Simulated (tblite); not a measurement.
# C2H7Ga (GaH2Et) at GFN1-xTB (GBSA chcl3)

What is the energy difference between two shapes of C2H7Ga (GaH2Et) at GFN1-xTB (GBSA chcl3)? The job is set up through a Python script.

Program for the calculation: tblite 0.8.0.

6 further runs of the same task are left out: 2 that didn't finish, 4 set aside as unsound or not needed.

### 1 Starting point

C2H7Ga has 10 atoms, charge 0, and is taken as a singlet. As SMILES, `[H][Ga]([H])[CH2]C`. Geometry: a GFN2-xTB relaxation, a rough one for these elements and not checked as a minimum.

Bond lengths: Ga1–C4 2.039 Å, C4–C5 1.539 Å, Ga1–H2 1.587 Å, Ga1–H3 1.587 Å, C4–H6 1.099 Å, C4–H7 1.099 Å, C5–H8 1.091 Å, C5–H9 1.092 Å, C5–H10 1.092 Å. Some angles: Ga1–C4–C5 111.6°, Ga1–C4–H6 110.2°, Ga1–C4–H7 110.1°, C5–C4–H6 109.1°, C5–C4–H7 108.9°, H2–Ga1–C4 124.1°, H3–Ga1–C4 124.2°, C4–C5–H8 110.8°, C4–C5–H9 110.7°, C4–C5–H10 110.7°.

### 2 A single-point energy at GFN1-xTB (GBSA chcl3)

job.py

```python
import json
import numpy as np
from tblite.interface import Calculator

symbols = ["Ga", "H", "H", "C", "C", "H", "H", "H", "H", "H"]
numbers = np.array([31, 1, 1, 6, 6, 1, 1, 1, 1, 1])
positions = np.array([
    [0.755360, 1.402270, 0.582720],
    [2.338680, 1.511270, 0.581650],
    [0.069900, 2.832330, 0.518890],
    [-0.268070, -0.361100, 0.577040],
    [-0.442860, -0.910150, -0.849860],
    [-1.258510, -0.225860, 1.033520],
    [0.262960, -1.108690, 1.182790],
    [-0.981670, -1.858450, -0.837480],
    [-1.003620, -0.206640, -1.468030],
    [0.527830, -1.074970, -1.321250],
]) / 0.5291772

tb = Calculator("GFN1-xTB", numbers, positions, charge=0, uhf=0)
tb.add("gbsa-solvation", "chcl3")
sp = tb.singlepoint()

print(f"Total energy: {sp.get('energy') * 27.211386:.8f} eV")
eps = np.atleast_2d(sp.get("orbital-energies")) * 27.211386
occ = np.atleast_2d(sp.get("orbital-occupations"))
filled = occ.sum(axis=0) if eps.shape[0] == 1 else occ[0]
homo = np.nonzero(filled > 0.5)[0].max()
print("  MO   occupation   energy/eV")
for i in range(max(0, homo - 4), min(eps.shape[1], homo + 5)):
    print(f"{i + 1:4d} {filled[i]:10.4f} {eps[0, i]:12.4f}")
mu = sp.get("dipole") * 2.541746
print(f"dipole: {np.linalg.norm(mu):.4f} D, components " + " ".join(f"{c:.4f}" for c in mu))
q = sp.get("charges")
print("Charges:", " ".join(f"{s}{i + 1}={c:+.4f}" for i, (s, c) in enumerate(zip(symbols, q))))
out = {k: np.asarray(sp.get(k)).tolist() for k in ("energy", "gradient", "charges", "dipole", "orbital-energies", "orbital-occupations")}
out.update(symbols=symbols, positions=(positions * 0.529177210903).tolist())
json.dump(out, open("results.json", "w"))
```

Run with:

```bash
$ python job.py
```

Output:

```text
------------------------------------------------------------
  cycle        total energy    energy error   density error
------------------------------------------------------------
      1     -9.294070229921  -9.3936786E+00   4.9758912E-01
      2     -9.302935584604  -8.8653547E-03   2.8728032E-01
      3     -9.303182078322  -2.4649372E-04   3.6485499E-02
      4     -9.304252084755  -1.0700064E-03   9.0245993E-03
      5     -9.304349250521  -9.7165766E-05   3.3860112E-03
      6     -9.304362181475  -1.2930954E-05   4.6142459E-04
      7     -9.304362458272  -2.7679705E-07   1.0470539E-04
      8     -9.304362467229  -8.9569472E-09   5.2356953E-05
      9     -9.304362470732  -3.5025618E-09   2.2607991E-05
     10     -9.304362471416  -6.8411588E-10   2.4903231E-07
------------------------------------------------------------

 total:                                   0.004 sec
Total energy: -253.18459869 eV
  MO   occupation   energy/eV
   5     2.0000     -14.2204
   6     2.0000     -13.3914
   7     2.0000     -13.0878
   8     2.0000     -12.1666
   9     2.0000     -11.3582
  10     0.0000      -5.3406
  11     0.0000      -4.9865
  12     0.0000      -3.7331
  13     0.0000      -3.5161
dipole: 1.4016 D, components -0.7032 -1.2112 0.0545
Charges: Ga1=+0.3498 H2=-0.1359 H3=-0.1358 C4=-0.1675 C5=-0.0642 H6=+0.0343 H7=+0.0346 H8=+0.0278 H9=+0.0284 H10=+0.0285
```

Wall time 0.16 s (1 thread of Intel Xeon Platinum 8488C (Sapphire Rapids), shared host).

### 3 The distorted shape at the same level

script.py

```python
import json
import numpy as np
from tblite.interface import Calculator
from tblite.interface import symbols_to_numbers

geometry = """
Ga     0.815889     1.265164     0.470539
H      2.500515     1.548126     0.673189
H      0.200834     2.872272     0.606330
C     -0.244515    -0.391784     0.446167
C     -0.518941    -0.939640    -0.784896
H     -1.339009    -0.215761     1.085014
H      0.158624    -1.094066     1.226466
H     -1.064646    -1.940159    -0.778998
H     -0.946480    -0.166974    -1.610721
H      0.559979    -1.079262    -1.520950
"""
lines = [l.split() for l in geometry.strip().splitlines()]
symbols = [l[0] for l in lines]
numbers = np.array(symbols_to_numbers(symbols))
positions = np.array([l[1:4] for l in lines], float) / 0.5291772

xtb = Calculator("GFN1-xTB", numbers, positions, charge=0, uhf=0)
xtb.add("gbsa-solvation", "chcl3")
res = xtb.singlepoint()

print(f"total energy: {res.get('energy') * 27.211386:.8f} eV")
eps = np.atleast_2d(res.get("orbital-energies")) * 27.211386
occ = np.atleast_2d(res.get("orbital-occupations"))
filled = occ.sum(axis=0) if eps.shape[0] == 1 else occ[0]
homo = np.nonzero(filled > 0.5)[0].max()
print(f"HOMO {eps[0, homo]:.4f} eV")
if homo + 1 < eps.shape[1]:
    print(f"LUMO {eps[0, homo + 1]:.4f} eV, gap {eps[0, homo + 1] - eps[0, homo]:.4f} eV")
mu = res.get("dipole") * 2.541746
print(f"Dipole moment: {np.linalg.norm(mu):.4f} D, components " + " ".join(f"{c:.4f}" for c in mu))
q = res.get("charges")
print("Charges:", " ".join(f"{s}{i + 1}={c:+.4f}" for i, (s, c) in enumerate(zip(symbols, q))))
out = {k: np.asarray(res.get(k)).tolist() for k in ("energy", "gradient", "charges", "dipole", "orbital-energies", "orbital-occupations")}
out.update(symbols=symbols, positions=(positions * 0.529177210903).tolist())
json.dump(out, open("results.json", "w"))
```

Run with:

```bash
$ python script.py
```

Output:

```text
------------------------------------------------------------
  cycle        total energy    energy error   density error
------------------------------------------------------------
      1     -9.223722841195  -9.3009278E+00   4.6962445E-01
      2     -9.231196194489  -7.4733533E-03   2.7790191E-01
      3     -9.231184400222   1.1794267E-05   3.7973250E-02
      4     -9.231876599728  -6.9219951E-04   2.8811675E-02
      5     -9.232796389958  -9.1979023E-04   6.2080650E-03
      6     -9.232851931251  -5.5541293E-05   6.1321238E-04
      7     -9.232852461739  -5.3048792E-07   7.9110471E-05
      8     -9.232852467432  -5.6930247E-09   1.8723427E-05
------------------------------------------------------------

 total:                                   0.004 sec
total energy: -251.23871237 eV
HOMO -11.5693 eV
LUMO -6.0285 eV, gap 5.5408 eV
Dipole moment: 3.0873 D, components -1.2922 -2.7394 -0.5979
Charges: Ga1=+0.3321 H2=-0.1532 H3=-0.1674 C4=-0.1056 C5=-0.0188 H6=+0.0200 H7=+0.0405 H8=+0.0285 H9=+0.0213 H10=+0.0026
```

Run time: 0.14 s. Hardware: 1 thread of Intel Xeon Platinum 8488C (Sapphire Rapids), shared host.

### 4 Outcome

At GFN1-xTB (GBSA chcl3):

| quantity | value |
| --- | --- |
| first shape: total energy | -9.30436 Eh |
| first shape: dipole moment | 1.40 D |
| first shape: HOMO energy | -11.36 eV |
| first shape: LUMO energy | -5.34 eV |
| first shape: HOMO–LUMO gap | 6.02 eV |
| first shape: largest force on an atom | 0.493 eV/Å |
| distorted shape: total energy | -9.23285 Eh |
| distorted shape: dipole moment | 3.09 D |
| distorted shape: HOMO energy | -11.57 eV |
| distorted shape: LUMO energy | -6.03 eV |
| distorted shape: HOMO–LUMO gap | 5.54 eV |
| distorted shape: largest force on an atom | 9.164 eV/Å |
| energy change with the atoms displaced | 1.946 eV |

In words: With the atoms displaced the energy rises by 1.95 eV (188 kJ/mol). The first shape isn't relaxed at this level, so the change isn't measured from a minimum. The largest force (first shape) is 0.49 eV/Å: the shape isn't a stationary point for this species at this level. Mulliken charges (distorted shape) run from -0.17 on H3 to +0.33 on Ga1.
